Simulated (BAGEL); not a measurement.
# TiNH2Cl3 (SMILES [NH2][Ti]([Cl])([Cl])[Cl]): B3LYP/def2-SVP (density fitting with qzvpp-jkfit)

Aim: the energy change on altering one bond length of TiNH2Cl3 at B3LYP/def2-SVP (density fitting with qzvpp-jkfit), from 2 runs. 

The results are computed with BAGEL 1.2.2.

**1. Starting point**

TiNH2Cl3 has 7 atoms, charge 0, and is taken as a singlet. As SMILES, `[NH2][Ti]([Cl])([Cl])[Cl]`. The coordinates come from a PBE0-D4/def2-TZVP relaxation.

Bond lengths: N1–Ti2 1.838 Å, Ti2–Cl3 2.181 Å, Ti2–Cl4 2.192 Å, Ti2–Cl5 2.181 Å, N1–H6 1.012 Å, N1–H7 1.012 Å. Angles: N1–Ti2–Cl3 107.1°, N1–Ti2–Cl4 109.3°, N1–Ti2–Cl5 107.2°, Cl3–Ti2–Cl4 109.6°, Cl3–Ti2–Cl5 114.1°, Cl4–Ti2–Cl5 109.4°, Ti2–N1–H6 124.2°, Ti2–N1–H7 124.2°, H6–N1–H7 111.5°.

**2. A single-point energy at B3LYP/def2-SVP (density fitting with qzvpp-jkfit)**

Contents of calc.json:

```json
{ "bagel" : [

{
  "title" : "molecule",
  "basis" : "svp",
  "df_basis" : "qzvpp-jkfit",
  "angstrom" : true,
  "geometry" : [
    { "atom" : "N", "xyz" : [      -0.676400,       0.479600,       0.813100 ] },
    { "atom" : "Ti", "xyz" : [       0.416000,      -0.273300,      -0.459100 ] },
    { "atom" : "Cl", "xyz" : [       1.922500,      -1.442100,       0.599700 ] },
    { "atom" : "Cl", "xyz" : [      -0.771400,      -1.594700,      -1.742800 ] },
    { "atom" : "Cl", "xyz" : [       1.232300,       1.358700,      -1.654500 ] },
    { "atom" : "H", "xyz" : [      -1.200200,       1.334700,       0.679200 ] },
    { "atom" : "H", "xyz" : [      -0.861700,       0.068900,       1.718900 ] }
  ]
},

{
  "title" : "ks",
  "xc_func" : "b3lyp"
},

{
  "title" : "print",
  "file" : "orbitals.molden",
  "orbitals" : true
}

]}
```

Started as:

```console
BAGEL_NUM_THREADS=1 BAGEL calc.json > calc.out
```

The log of the run:

```text
* using 1 threads per process

  ===============================================================
  ===============================================================

  *** Geometry ***

  { "atom" : "N", "xyz" : [     -1.278211,      0.906313,      1.536536 ] },
  { "atom" : "Ti", "xyz" : [      0.786126,     -0.516462,     -0.867573 ] },
  { "atom" : "Cl", "xyz" : [      3.632998,     -2.725174,      1.133269 ] },
  { "atom" : "Cl", "xyz" : [     -1.457735,     -3.013546,     -3.293415 ] },
  { "atom" : "Cl", "xyz" : [      2.328710,      2.567571,     -3.126552 ] },
  { "atom" : "H", "xyz" : [     -2.268049,      2.522217,      1.283502 ] },
  { "atom" : "H", "xyz" : [     -1.628377,      0.130202,      3.248250 ] },

  Number of auxiliary basis functions:      761

  Since a DF basis is specified, we compute 2- and 3-index integrals:
    o Being stored without compression. Storage requirement is 0.072 GB

  Number of basis functions:      109
  Number of electrons      :       82

    * METHOD: MOLECULE                             0.55

  *** Kohn-Sham DFT ***

    * Removing 13983 points whose weight is below 1.00e-10
    * Grid points: 90359

  === Nuclear Repulsion ===
   532.6293890790

       - DIIS with orbital gradients will be used.

  === KS iteration (b3lyp / svp) ===
      0      -2216.95150167          0.11803808           0.66
      1      -2155.90236808          0.14640643           0.55
      2      -2212.93146599          0.14380642           0.57
      3      -2248.35898180          0.09453414           0.57
      4      -2257.45005567          0.11488430           0.57
      5      -2284.31681228          0.03124394           0.55
      6      -2281.84351664          0.06853946           0.55
      7      -2285.47062038          0.01509696           0.57
      8      -2285.54364602          0.01540468           0.55
      9      -2285.58242782          0.01338548           0.54
     10      -2285.69137426          0.00599740           0.56
     11      -2285.70802514          0.00461434           0.55
     12      -2285.73491921          0.00118056           0.54
     13      -2285.73633284          0.00065101           0.54
     14      -2285.73684686          0.00010695           0.56
     15      -2285.73685101          0.00010763           0.55
     16      -2285.73686248          0.00002330           0.55
     17      -2285.73686239          0.00002619           0.54
     18      -2285.73686314          0.00000196           0.54
     19      -2285.73686314          0.00000104           0.55
     20      -2285.73686315          0.00000039           0.55
     21      -2285.73686315          0.00000014           0.56
     22      -2285.73686315          0.00000009           0.56
     23      -2285.73686315          0.00000001           0.54
    * SCF iteration converged.

    * Permanent dipole moment:
           (    0.651796,    -0.539282,    -0.878184) a.u.

    * METHOD: KS                                  13.84

    * METHOD: PRINT                                0.01

  ===============================================================
```

Run time: 15 s. Hardware: 1 thread of Intel Xeon 6975P-C (Granite Rapids), shared host; peak memory 0.56 GiB.

**3. The distorted shape at the same level**

Contents of job.json:

```json
{ "bagel" : [

{
  "title" : "molecule",
  "basis" : "svp",
  "df_basis" : "qzvpp-jkfit",
  "angstrom" : "true",
  "geometry" : [
    { "atom" : "N", "xyz" : [   -0.798855,    0.234781,    0.992424 ] },
    { "atom" : "Ti", "xyz" : [    0.293545,   -0.518119,   -0.279776 ] },
    { "atom" : "Cl", "xyz" : [    1.800045,   -1.686919,    0.779024 ] },
    { "atom" : "Cl", "xyz" : [   -0.893855,   -1.839519,   -1.563476 ] },
    { "atom" : "Cl", "xyz" : [    1.232300,    1.358700,   -1.654500 ] },
    { "atom" : "H", "xyz" : [   -1.322655,    1.089881,    0.858524 ] },
    { "atom" : "H", "xyz" : [   -0.984155,   -0.175919,    1.898224 ] }
  ]
},
{ "title" : "ks", "xc_func" : "b3lyp" },
{ "title" : "print", "file" : "orbitals.molden", "orbitals" : "true" }

]}
```

Started as:

```console
BAGEL_NUM_THREADS=1 BAGEL job.json > job.out
```

The log of the run:

```text
* using 1 threads per process

  ===============================================================
  ===============================================================

  *** Geometry ***

  { "atom" : "N", "xyz" : [     -1.509617,      0.443672,      1.875410 ] },
  { "atom" : "Ti", "xyz" : [      0.554720,     -0.979103,     -0.528700 ] },
  { "atom" : "Cl", "xyz" : [      3.401592,     -3.187815,      1.472142 ] },
  { "atom" : "Cl", "xyz" : [     -1.689141,     -3.476187,     -2.954541 ] },
  { "atom" : "Cl", "xyz" : [      2.328710,      2.567571,     -3.126552 ] },
  { "atom" : "H", "xyz" : [     -2.499456,      2.059577,      1.622375 ] },
  { "atom" : "H", "xyz" : [     -1.859783,     -0.332439,      3.587123 ] },

  Number of auxiliary basis functions:      761

  Since a DF basis is specified, we compute 2- and 3-index integrals:
    o Being stored without compression. Storage requirement is 0.072 GB

  Number of basis functions:      109
  Number of electrons      :       82

    * METHOD: MOLECULE                             0.56

  *** Kohn-Sham DFT ***

    * Removing 13646 points whose weight is below 1.00e-10
    * Grid points: 90696

  === Nuclear Repulsion ===
   512.9669313970

       - DIIS with orbital gradients will be used.

  === KS iteration (b3lyp / svp) ===
      0      -2198.35305049          0.13021609           0.67
      1      -2161.65304957          0.14089547           0.56
      2      -2214.22600092          0.10859208           0.57
      3      -2277.23833528          0.07798153           0.56
      4      -2283.96800116          0.04222757           0.57
      5      -2284.85186064          0.02394172           0.56
      6      -2285.28294965          0.01757876           0.55
      7      -2285.66087099          0.00588362           0.56
      8      -2285.64853417          0.00711482           0.55
      9      -2285.71512135          0.00186317           0.54
     10      -2285.71706202          0.00109915           0.56
     11      -2285.71862108          0.00033873           0.54
     12      -2285.71872331          0.00014148           0.55
     13      -2285.71874327          0.00002570           0.54
     14      -2285.71874384          0.00001028           0.56
     15      -2285.71874401          0.00000270           0.55
     16      -2285.71874400          0.00000326           0.55
     17      -2285.71874402          0.00000063           0.58
     18      -2285.71874402          0.00000055           0.57
     19      -2285.71874402          0.00000012           0.57
     20      -2285.71874402          0.00000008           0.57
     21      -2285.71874402          0.00000004           0.58
     22      -2285.71874402          0.00000001           0.56
     23      -2285.71874402          0.00000001           0.56
    * SCF iteration converged.

    * Permanent dipole moment:
           (    0.910585,    -0.023035,    -1.249416) a.u.

    * METHOD: KS                                  13.99

    * METHOD: PRINT                                0.01

  ===============================================================
```

Wall time 15 s (1 thread of Intel Xeon 6975P-C (Granite Rapids), shared host); peak memory 0.56 GiB.

**4. Summary of results**

At B3LYP/def2-SVP (density fitting with qzvpp-jkfit):

| quantity | value |
| --- | --- |
| first shape: total energy | -2285.73686 Eh |
| first shape: dipole moment | 3.10 D |
| first shape: HOMO energy | -7.99 eV |
| first shape: LUMO energy | -3.25 eV |
| first shape: HOMO–LUMO gap | 4.73 eV |
| distorted shape: total energy | -2285.71874 Eh |
| distorted shape: dipole moment | 3.93 D |
| distorted shape: HOMO energy | -7.97 eV |
| distorted shape: LUMO energy | -3.75 eV |
| distorted shape: HOMO–LUMO gap | 4.22 eV |
| energy change with the Ti2–Cl5 bond stretched from 2.181 to 2.509 Å | 0.493 eV |

**Reading.** With the Ti2–Cl5 bond stretched from 2.181 to 2.509 Å the energy rises by 0.49 eV (47.6 kJ/mol). The first shape isn't relaxed at this level, so the change isn't measured from a minimum.
